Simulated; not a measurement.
# Zr3H2: one candidate structure, part 3 of 3

Aim: relax Zr3H2 from this start, tetradymite type (R-3m, No. 166), and see where it ends.

DFT PBE, scalar-relativistic, plane waves, PAW. The steps go on from the part before.

## 4. The relaxation

The input, input.yaml:

```yaml
crystal:
  lattice:
    - [1.6054384225, 0.9269003054, 8.067580901]
    - [-1.6054384225, 0.9269003054, 8.067580901]
    - [0.0, -1.8538006108, 8.067580901]
  atoms:
    - { symbol: Zr, position: [0.0, 0.0, 0.0] }
    - { symbol: Zr, position: [0.2204680182, 0.2204680182, 0.2204680182] }
    - { symbol: Zr, position: [0.7795319818, 0.7795319818, 0.7795319818] }
    - { symbol: H, position: [0.3866031441, 0.3866031441, 0.3866031441] }
    - { symbol: H, position: [0.6133968559, 0.6133968559, 0.6133968559] }
basis:
  ecutwfc: 420
kpoints:
  mp_grid: { grid: [12, 12, 12] }
hamiltonian:
  xc: pbe
scf:
  occupations: { method: gaussian, width: 0.1 }
output:
  forces: true
  stress: true
  eigenvalues: true
relax:
  adjacent_minimum: "off"
  f_tol: 0.01
  max_steps: 80
  cell: { stress_tol: 0.05 }
```

Started as:

```console
$ dft run input.yaml --threads 1 --pin off --max-ram 2560MiB --backend cpu --events-out ev --progress --plain --runs-dir out
```

Log:

```text
Warning: RAYON_NUM_THREADS=1 ignored (pool sized by the plan → 1); use --threads N
basis.fft_grid_basis auto: the FFT boxes are laid along the combinations [[1, 0, -1], [0, 1, -1], [0, 0, 1]] of the cell's own vectors, 3.211, 3.211 and 8.278 Å long. The dense box has 24×24×60 points. Along the cell's own vectors, as sized, it would have 60×60×60, 6.25 times as many. Of the 12 symmetry operations that the crystal satisfies within crystal.symmetry.tolerance (time reversal apart; of a slab, those that keep its plane) the dense box along the cell's own vectors carries 12, and the one as laid loses 8 of those. basis.fft_grid_basis: typed keeps the cell's own vectors: state it where this run's energies or levels are differenced outside the engine with another run's, or held beside a run that keeps those vectors.
Engine: dft, x86_64-unknown-linux-gnu
Pseudopotentials: kind: paw
Pseudopotential: Zr, paw, valence charge 12, recommended cutoff 420 eV (normal), Zr.paw
Pseudopotential: H, paw, valence charge 1, recommended cutoff 420 eV (normal), H.paw
Functional definition: PBE
  parameter kappa = 0.804
  parameter beta = 0.06672455060314922
  exchange = pbe_x(kappa = kappa, mu = beta*pi^2/3)
  correlation = pbe_c(beta = beta)
Crystal: 5 atoms, lattice volume = 72.031 Å³
Basis set: ecut = 420 eV, 1437 PW (Γ), FFT grids on a1−a3, a2−a3, a3, exchange–correlation on 48×48×120 points (8 copies of the dense FFT grid, shifted against one another)
Bands: 24, of which v1, the nominal top of the filled ones, is band 19 counted from 1 (18 counted from 0)
Symmetry: 12 space group operations
Space group: R-3m (ITA 166), of the structure as read, at distance tolerance 4.2e-5 Å
k-points: 189 of 1728
Non-local potential: Zr, projectors of the file, l = 0: 3, l = 1: 2, l = 2: 2, l = 3: 2
Non-local potential: H, projectors of the file, l = 0: 2, l = 1: 1
PAW form: soft (Blöchl's): semilocal exchange-correlation on the pseudo side does not see the compensation charge
PAW one-centre angular grid: Zr, 590 points (default); XC on 64 Gauss nodes
PAW one-centre angular grid: H, 110 points (default); XC on 64 Gauss nodes
Initial density: superposition of atomic densities (neutral atoms: chi_scale 0, normalization atom), corrected by the library's trained network
Initial wavefunctions: pseudopotential atomic-orbital guess
Functional: x = pbe(κ = 0.804, μ = 0.2195149727645171), c = pbe(β = 0.06672455060314922)
SCF iter   1: F=—  HF=-12584.369701 eV  |F-HF|=—  |Δ(HF+E_count)|=         —  Δρ=4.10e-3  dr2=1.41e-2  ethr=1.77e-3  ⟨swp⟩=4.2  Hψ=16872  notcnv=0
preconditioner: auto → Kerker (q_TF=auto, 2.452 Å⁻¹)  [metal: Δε(μ)=0.006 eV  Ē_g=4.021 eV  σ=0.100 eV  W_gap=0.04  n_scr=18 (ndim 8)  ℏωp=16.4 eV  f_vac=0.000  D(μ)=4.77/eV (n_scr^D=50)]
SCF iter   2: F=—  HF=-12584.368274 eV  |F-HF|=—  |Δ(HF+E_count)|=   1.43e-3  Δρ=2.39e-3  dr2=4.11e-3  ethr=3.71e-5  ⟨swp⟩=1.2  Hψ=6280  notcnv=0
SCF iter   3: F=—  HF=-12584.368366 eV  |F-HF|=—  |Δ(HF+E_count)|=   9.12e-5  Δρ=4.26e-4  dr2=1.20e-4  ethr=1.08e-5  ⟨swp⟩=2.7  Hψ=7154  notcnv=0
SCF iter   4: F=—  HF=-12584.368357 eV  |F-HF|=—  |Δ(HF+E_count)|=   9.11e-6  Δρ=8.34e-5  dr2=4.84e-6  ethr=3.17e-7  ⟨swp⟩=2.7  Hψ=7889  notcnv=0
SCF iter   5: F=—  HF=-12584.368356 eV  |F-HF|=—  |Δ(HF+E_count)|=   4.43e-7  Δρ=2.61e-5  dr2=2.50e-7  ethr=1.27e-8  ⟨swp⟩=2.0  Hψ=5559  notcnv=0
SCF iter   6: F=-12584.368356 eV  HF=-12584.368356 eV  |F-HF|=1.15e-9  |Δ(HF+E_count)|=   1.05e-8  Δρ=2.83e-6  dr2=6.30e-9  ethr=2.63e-10  ⟨swp⟩=5.2  Hψ=17088  notcnv=0
SCF 1 converged in 6 iterations: F = -12584.368356 eV  dr2 = 6.30e-9
relax step   1: F+E_penalty+E_count = -12584.36835616 eV  Δ(F+E_penalty+E_count) = +0.000e0 eV  max|allowed force component| = 4.717e-2 eV/Å  Δτ_max = 0.0000 Å  P = +0.361 GPa  Ω = 72.031 Å³  (6 SCF iters, dr2 threshold 1.00e-7 eV, accepted)
Crystal: 5 atoms, lattice volume = 72.684 Å³
Basis set: ecut = 420 eV, 1449 PW (Γ), FFT grids on a1−a3, a2−a3, a3, exchange–correlation on 48×48×120 points (8 copies of the dense FFT grid, shifted against one another)
Initial density: handed on by an earlier stage of this run
Initial wavefunctions: those handed on with the density
iter 1 solved again at ethr=4.58e-4 eV; its pass at ethr=3.10e-3 eV (dr2=1.74e-1 eV) is discarded
SCF iter   1: F=—  HF=-12584.366067 eV  |F-HF|=—  |Δ(HF+E_count)|=         —  Δρ=5.50e-3  dr2=1.78e-1  ethr=4.58e-4  ⟨swp⟩=1.0  Hψ=23490  notcnv=0
preconditioner: auto → Kerker (q_TF=auto, 2.449 Å⁻¹)  [metal: Δε(μ)=0.011 eV  Ē_g=3.979 eV  σ=0.100 eV  W_gap=0.06  n_scr=18 (ndim 8)  ℏωp=16.3 eV  f_vac=0.000  D(μ)=4.63/eV (n_scr^D=44)]
SCF iter   2: F=—  HF=-12584.356088 eV  |F-HF|=—  |Δ(HF+E_count)|=   9.98e-3  Δρ=2.97e-3  dr2=5.00e-2  ethr=4.58e-4  ⟨swp⟩=1.0  Hψ=4536  notcnv=0
SCF iter   3: F=—  HF=-12584.351646 eV  |F-HF|=—  |Δ(HF+E_count)|=   4.44e-3  Δρ=4.08e-4  dr2=2.23e-4  ethr=1.32e-4  ⟨swp⟩=1.3  Hψ=4602  notcnv=0
SCF iter   4: F=—  HF=-12584.351608 eV  |F-HF|=—  |Δ(HF+E_count)|=   3.83e-5  Δρ=7.98e-5  dr2=5.96e-6  ethr=5.86e-7  ⟨swp⟩=2.0  Hψ=5788  notcnv=0
iter 5 did not close the SCF: its close was put off for the readings that it lacked (scf_convergence_deferred on its scf_iter line)
SCF iter   5: F=-12584.351607 eV  HF=-12584.351607 eV  |F-HF|=7.82e-8  |Δ(HF+E_count)|=   8.16e-7  Δρ=1.62e-5  dr2=2.47e-7  ethr=1.57e-8  ⟨swp⟩=2.0  Hψ=5204  notcnv=0
SCF iter   6: F=-12584.351607 eV  HF=-12584.351607 eV  |F-HF|=8.62e-10  |Δ(HF+E_count)|=   3.84e-8  Δρ=3.02e-6  dr2=6.09e-9  ethr=6.51e-10  ⟨swp⟩=3.1  Hψ=15242  notcnv=0
the search or the solves at the SCF's close seem to have found levels that the self-consistency loop had missed (the run counts 1). By its estimate they hold under 1e-12 electrons; where the run keeps them, the occupations were computed again with them
SCF 2 converged in 6 iterations: F = -12584.351607 eV  dr2 = 6.09e-9
relax step   2: F+E_penalty+E_count = -12584.35160702 eV  Δ(F+E_penalty+E_count) = +1.675e-2 eV  max|allowed force component| = 3.836e-1 eV/Å  Δτ_max = 0.0443 Å  P = -0.633 GPa  Ω = 72.684 Å³  energy of the carried Pulay correction = -2.844e-4 eV  (6 SCF iters, dr2 threshold 4.53e-7 eV, rejected (line search))
Crystal: 5 atoms, lattice volume = 72.267 Å³
iter 1 solved again at ethr=3.89e-4 eV; its pass at ethr=3.10e-3 eV (dr2=1.48e-1 eV) is discarded
SCF iter   1: F=—  HF=-12584.380529 eV  |F-HF|=—  |Δ(HF+E_count)|=         —  Δρ=4.99e-3  dr2=1.46e-1  ethr=3.89e-4  ⟨swp⟩=1.0  Hψ=22302  notcnv=0
preconditioner: auto → Kerker (q_TF=auto, 2.451 Å⁻¹)  [metal: Δε(μ)=0.004 eV  Ē_g=4.031 eV  σ=0.100 eV  W_gap=0.02  n_scr=18 (ndim 8)  ℏωp=16.3 eV  f_vac=0.000  D(μ)=4.69/eV (n_scr^D=44)]
SCF iter   2: F=—  HF=-12584.372239 eV  |F-HF|=—  |Δ(HF+E_count)|=   8.29e-3  Δρ=2.63e-3  dr2=3.91e-2  ethr=3.85e-4  ⟨swp⟩=1.0  Hψ=4536  notcnv=0
SCF iter   3: F=—  HF=-12584.368826 eV  |F-HF|=—  |Δ(HF+E_count)|=   3.41e-3  Δρ=3.89e-4  dr2=2.05e-4  ethr=1.03e-4  ⟨swp⟩=1.2  Hψ=4572  notcnv=0
SCF iter   4: F=—  HF=-12584.368797 eV  |F-HF|=—  |Δ(HF+E_count)|=   2.97e-5  Δρ=7.18e-5  dr2=4.50e-6  ethr=5.39e-7  ⟨swp⟩=2.0  Hψ=5800  notcnv=0
SCF iter   5: F=—  HF=-12584.368796 eV  |F-HF|=—  |Δ(HF+E_count)|=   5.91e-7  Δρ=1.87e-5  dr2=3.53e-7  ethr=1.18e-8  ⟨swp⟩=1.8  Hψ=4714  notcnv=0
SCF iter   6: F=—  HF=-12584.368796 eV  |F-HF|=—  |Δ(HF+E_count)|=   6.78e-8  Δρ=3.28e-6  dr2=6.93e-9  ethr=9.28e-10  ⟨swp⟩=2.0  Hψ=5031  notcnv=0
SCF iter   7: F=—  HF=-12584.368796 eV  |F-HF|=—  |Δ(HF+E_count)|=  1.42e-10  Δρ=6.01e-7  dr2=3.16e-10  ethr=1.82e-11  ⟨swp⟩=2.8  Hψ=7918  notcnv=0
SCF iter   8: F=-12584.368796 eV  HF=-12584.368796 eV  |F-HF|=3.64e-12  |Δ(HF+E_count)|=  3.09e-11  Δρ=8.10e-8  dr2=3.91e-12  ethr=1.00e-12  ⟨swp⟩=4.5  Hψ=16934  notcnv=0
the search or the solves at the SCF's close seem to have found levels that the self-consistency loop had missed (the run counts 1). By its estimate they hold under 1e-12 electrons; where the run keeps them, the occupations were computed again with them
SCF 3 converged in 8 iterations: F = -12584.368796 eV  dr2 = 3.91e-12
relax step   3: F+E_penalty+E_count = -12584.36879605 eV  Δ(F+E_penalty+E_count) = -4.399e-4 eV  max|allowed force component| = 3.780e-3 eV/Å  Δτ_max = 0.0047 Å  P = -0.016 GPa  Ω = 72.267 Å³  energy of the carried Pulay correction = -1.031e-4 eV  (8 SCF iters, accepted)
Initial wavefunctions: pseudopotential atomic-orbital guess (no wavefunctions were taken with the density)
iter 1 solved again at ethr=3.62e-8 eV; its pass at ethr=3.10e-3 eV (dr2=1.37e-5 eV) is discarded
SCF iter   1: F=—  HF=-12584.368895 eV  |F-HF|=—  |Δ(HF+E_count)|=         —  Δρ=4.16e-5  dr2=2.85e-8  ethr=3.62e-8  ⟨swp⟩=3.0  Hψ=30568  notcnv=0
preconditioner: auto → Kerker (q_TF=auto, 2.451 Å⁻¹)  [metal: Δε(μ)=0.006 eV  Ē_g=4.016 eV  σ=0.100 eV  W_gap=0.04  n_scr=18 (ndim 8)  ℏωp=16.3 eV  f_vac=0.000  D(μ)=4.74/eV (n_scr^D=50)]
SCF iter   2: F=—  HF=-12584.368897 eV  |F-HF|=—  |Δ(HF+E_count)|=   2.27e-6  Δρ=2.11e-5  dr2=7.30e-9  ethr=7.51e-11  ⟨swp⟩=2.0  Hψ=5573  notcnv=0
iter 3 did not close the SCF: its close was put off for the readings that it lacked (scf_convergence_deferred on its scf_iter line)
SCF iter   3: F=-12584.368898 eV  HF=-12584.368898 eV  |F-HF|=9.09e-12  |Δ(HF+E_count)|=   8.87e-7  Δρ=1.74e-7  dr2=1.81e-11  ethr=1.92e-11  ⟨swp⟩=2.0  Hψ=4918  notcnv=0
iter 4 did not close the SCF: its close was put off for the readings that it lacked (scf_convergence_deferred on its scf_iter line)
SCF iter   4: F=-12584.368898 eV  HF=-12584.368898 eV  |F-HF|=1.82e-12  |Δ(HF+E_count)|=  1.46e-11  Δρ=6.45e-8  dr2=2.79e-12  ethr=1.00e-12  ⟨swp⟩=1.0  Hψ=4543  notcnv=0
iter 5 did not close the SCF: its close was put off for the readings that it lacked (scf_convergence_deferred on its scf_iter line)
SCF iter   5: F=-12584.368898 eV  HF=-12584.368898 eV  |F-HF|=1.82e-12  |Δ(HF+E_count)|=    0.00e0  Δρ=1.18e-8  dr2=9.41e-14  ethr=1.00e-12  ⟨swp⟩=1.0  Hψ=4536  notcnv=0
iter 6 did not close the SCF: its close was put off for the readings that it lacked (scf_convergence_deferred on its scf_iter line)
SCF iter   6: F=-12584.368898 eV  HF=-12584.368898 eV  |F-HF|=0.00e0  |Δ(HF+E_count)|=  1.82e-12  Δρ=3.46e-9  dr2=5.19e-15  ethr=1.00e-12  ⟨swp⟩=1.0  Hψ=4536  notcnv=0
SCF iter   7: F=-12584.368898 eV  HF=-12584.368898 eV  |F-HF|=5.46e-12  |Δ(HF+E_count)|=  1.82e-12  Δρ=8.76e-10  dr2=2.55e-16  ethr=1.00e-12  ⟨swp⟩=2.0  Hψ=10465  notcnv=0
SCF 4 converged in 7 iterations: F = -12584.368898 eV  dr2 = 2.55e-16
relax step   4: F+E_penalty+E_count = -12584.36889807 eV  Δ(F+E_penalty+E_count) = -1.020e-4 eV  max|allowed force component| = 3.777e-3 eV/Å  Δτ_max = 0.0000 Å  P = -0.015 GPa  Ω = 72.267 Å³  stress off target by 4.09e-2 GPa  SCF on the basis re-selected at this cell (its energy is not comparable with the rows above)  (7 SCF iters)
basis re-selected at this cell: Δ(F+E_penalty+E_count) = -1.020e-4 eV, ΔP = +0.001 GPa vs the last step (what re-selecting the basis moved, of the pressure what is left beyond the Pulay correction that the steps carried, after the strain that the cell walked since its last selection, with what the two solves' SCF thresholds leave and, on support functions, any second-order correction that the steps lacked; it is no measure of the basis error at this ecutwfc). This SCF's stress stands 4.09e-2 GPa from its target on what of the cell is left free (relax.cell.stress_tol is 5.00e-2 GPa) and its largest allowed force component is 3.78e-3 eV/Å (relax.f_tol is 1.00e-2 eV/Å): within both
SCF converged after 7 iterations
Free energy (F): -12584.368898 eV
Harris-Foulkes:  -12584.368898 eV  (|F-HF|=5.46e-12)
Internal energy: -12584.345179 eV  (E = F + TS)
E sigma→0 (E₀):  -12584.357039 eV
Entropy (-TS):   -0.023719 eV (-4.744 meV/atom)
Fermi energy:    13.965855 eV
--- Per-component energies (eV) ---
  E_band       = -280.233095
  E_kinetic    = 1027.739016
  E_local      = -1853.151647  (includes V_loc(G=0)·N_el)
  E_nonlocal   = 243.249197
  E_hartree    = 571.076667
  E_xc         = -504.090783
  E_vxc        = -597.660050  (∫ρ·V_xc dr)
  E_paw        = -8863.191093  (= ΣΔE_a)
  E_vpaw       = -242.560834  (= ΣTr[D̂ρ^β])
  E_aug_tail   = -0.002111  (compensation charges beyond the density's cutoff)
  E_ewald      = -3205.974424
  E_smearing   = -0.023719  (= −TS)
  E_closure    = -0.000000  (closes the sum)
  Σ components = -12584.368898   (vs F -12584.368898, Δ=0.00e0)
--- Forces (eV/Å), atoms counted from 1 ---
  atom   1  Zr     0.00000000     0.00000000    -0.00000000
  atom   2  Zr    -0.00000000    -0.00000000    -0.00377714
  atom   3  Zr     0.00000000     0.00000000     0.00377714
  atom   4  H     -0.00000000    -0.00000000    -0.00181788
  atom   5  H      0.00000000     0.00000000     0.00181788
  max |Σ_I F_I| component: 9.25e-18 eV/Å
--- Stress (GPa, compression-positive) ---
       -0.002303       0.000000       0.000000
        0.000000      -0.002303       0.000000
        0.000000       0.000000      -0.040893
  P = ⅓ Tr σ = -0.0152 GPa (-0.152 kbar)
--- Band table (eV; the first three rows and the last of 189) ---
  k-point 0: bands = ["-34.8052", "-34.7334", "-34.6949", "-13.0808", "-13.0731", "-12.4647", "-12.4647", "-12.4260", "-12.4260", "-12.4126", "-12.3522", "-12.3522", "5.8154", "7.9532", "10.1070", "12.0952", "13.3613", "14.4814", "14.4814", "14.6007", "14.9060", "14.9060", "15.2675", "15.2675"]
  k-point 1: bands = ["-34.7974", "-34.7281", "-34.6898", "-13.0866", "-13.0467", "-12.5145", "-12.4779", "-12.4717", "-12.4393", "-12.4183", "-12.4018", "-12.3603", "5.9751", "7.9675", "10.2971", "12.1394", "13.2677", "14.2822", "14.3987", "14.6417", "14.9328", "15.0788", "15.1146", "15.4199"]
  k-point 2: bands = ["-34.7759", "-34.7133", "-34.6762", "-13.0747", "-13.0123", "-12.6488", "-12.5797", "-12.5428", "-12.5131", "-12.4748", "-12.4303", "-12.3832", "6.4174", "7.9665", "10.7953", "12.2997", "13.0050", "13.7075", "13.9789", "14.7639", "15.0886", "15.1079", "15.5729", "15.6411"]
  k-point 188: bands = ["-34.7857", "-34.7674", "-34.6804", "-13.2814", "-12.6896", "-12.5969", "-12.4746", "-12.4746", "-12.4072", "-12.4072", "-12.3612", "-12.3612", "6.0512", "7.4091", "10.7618", "11.6592", "13.6940", "14.3060", "14.5791", "14.5791", "14.8636", "14.8636", "15.0961", "15.0961"]
--- Relaxed structure (3 steps of the walk, 2 accepted, 1 SCFs on fresh bases) ---
  F+E_penalty+E_count = -12584.36889807 eV   max|allowed force component| = 3.777e-3 eV/Å   (the final SCF, on the basis selected at the relaxed cell)
  cell:  # Å, volume = 72.2673 Å³
    - [1.6078769215506201, 0.9283081734810367, 8.06947965795357]
    - [-1.6078769215506201, 0.9283081734810367, 8.06947965795357]
    - [1.0434546114574528e-34, -1.856616346962072, 8.06947965795357]
  atoms:
    - { symbol: Zr, position: [2.1502399508157158e-20, 2.1502399508157176e-20, 2.1502399508157194e-20] }
    - { symbol: Zr, position: [0.22027572110427135, 0.22027572110427135, 0.22027572110427138] }
    - { symbol: Zr, position: [0.7797242788957285, 0.7797242788957285, 0.7797242788957287] }
    - { symbol: H, position: [0.3867415620528907, 0.3867415620528907, 0.3867415620528907] }
    - { symbol: H, position: [0.6132584379471092, 0.6132584379471092, 0.6132584379471092] }
```

Run time: 35 s. Hardware: 1 thread of Intel Xeon 6975P-C (Granite Rapids), shared host; peak memory 0.6 GiB.

Step by step:

| step | E - E(step 1) (eV/cell) | largest force component (eV/Å) | pressure (GPa) | volume (Å³) |
| --- | --- | --- | --- | --- |
| 1 | 0.0000 | 0.0472 | 0.36 | 72.03 |
| 2 | 0.0167 | 0.3836 | -0.63 | 72.68 |
| 3 | -0.0004 | 0.0038 | -0.02 | 72.27 |
| 4 | -0.0005 | 0.0038 | -0.02 | 72.27 |

Step 1 is the start. Step 4 repeats the geometry before it on a plane-wave basis chosen anew for that cell, so its energy need not be comparable with the rows above. Step 2 was tried and not accepted.

Lengths and angles in the start's conventional setting:

|  | before | after | change |
| --- | --- | --- | --- |
| a (Å) | 3.211 | 3.216 | +0.2 % |
| b (Å) | 3.211 | 3.216 | +0.2 % |
| c (Å) | 24.203 | 24.208 | 0.0 % |
| volume (Å³/atom) | 14.41 | 14.45 | +0.3 % |
| shortest distance (Å) | 2.258 | 2.262 | +0.2 % |
| space group (0.01 Å) | R-3m | R-3m | same |

The run keeps the 12 symmetry operations of the start, so it could not have lowered the symmetry.

## 5. Changing settings: ecutrho_ratio 4, lower_state_search off

The input, input.yaml:

```yaml
crystal:
  lattice:
    - [1.6078769216, 0.9283081735, 8.069479658]
    - [-1.6078769216, 0.9283081735, 8.069479658]
    - [0.0, -1.856616347, 8.069479658]
  atoms:
    - { symbol: Zr, position: [0.0, 0.0, 0.0] }
    - { symbol: Zr, position: [0.2202757211, 0.2202757211, 0.2202757211] }
    - { symbol: Zr, position: [0.7797242789, 0.7797242789, 0.7797242789] }
    - { symbol: H, position: [0.3867415621, 0.3867415621, 0.3867415621] }
    - { symbol: H, position: [0.6132584379, 0.6132584379, 0.6132584379] }
basis:
  ecutwfc: 420
  ecutrho_ratio: 4
kpoints:
  mp_grid: { grid: [12, 12, 12] }
hamiltonian:
  xc: pbe
scf:
  occupations: { method: gaussian, width: 0.1 }
  lower_state_search: "off"
output:
  forces: true
  eigenvalues: true
  stress: true
```

Started as:

```console
$ dft run input.yaml --threads 1 --pin off --max-ram 2560MiB --backend cpu --events-out ev --progress --plain --runs-dir out
```

Log (excerpt; [...] marks lines left out):

```text
Warning: RAYON_NUM_THREADS=1 ignored (pool sized by the plan → 1); use --threads N
[...]
[... 4 set-up lines as earlier in the session ...]
[...]
Crystal: 5 atoms, lattice volume = 72.267 Å³
[...]
  atom   2  Zr     0.00000000    -0.00000000    -0.00374775
  atom   3  Zr     0.00000000     0.00000000     0.00374775
  atom   4  H      0.00000000    -0.00000000    -0.00182519
  atom   5  H      0.00000000     0.00000000     0.00182519
[...]
--- Stress (GPa, compression-positive) ---
       -0.002325       0.000000       0.000000
        0.000000      -0.002325       0.000000
        0.000000       0.000000      -0.040957
  P = ⅓ Tr σ = -0.0152 GPa (-0.152 kbar)
--- Band table (eV; the first three rows and the last of 189) ---
[... band rows left out ...]
[...]
```

Run time: 6.6 s. Hardware: 1 thread of Intel Xeon 6975P-C (Granite Rapids), shared host; peak memory 0.57 GiB.

```csv
run,ending,energy change,pressure (GPa),gap (eV),force (eV/Å),cycles,time
step 4,converged,0,0.0,0.00,0.00,-,35 s
variant,converged,0.0 meV/atom,0.0,0.00,0.00,6,6.6 s
```

The changed input (search for lower states) leaves the energy the same to the digits printed.

## 6. Results

This closing draws on all 3 parts. Changes of volume or cell count from the first structure of part 1.

Formation energies count from the elements, computed with the same settings in runs not shown here.

```
                          quantity                                                                        value
               cell (conventional)  a = 3.216 Å, b = 3.216 Å, c = 24.208 Å, α = 90.00°, β = 90.00°, γ = 120.00°
                       space group                                                               R-3m (No. 166)
                            volume                                                                14.45 Å³/atom
                   gap on the mesh                                                                 none (metal)
formation energy from the elements                                                               -0.221 eV/atom
```

The space group stayed R-3m, and from the first guess the volume went from 12.35 to 14.45 Å³/atom. With -0.22 eV/atom it lies under the elements, which doesn't yet make it stable against other compounds of them.
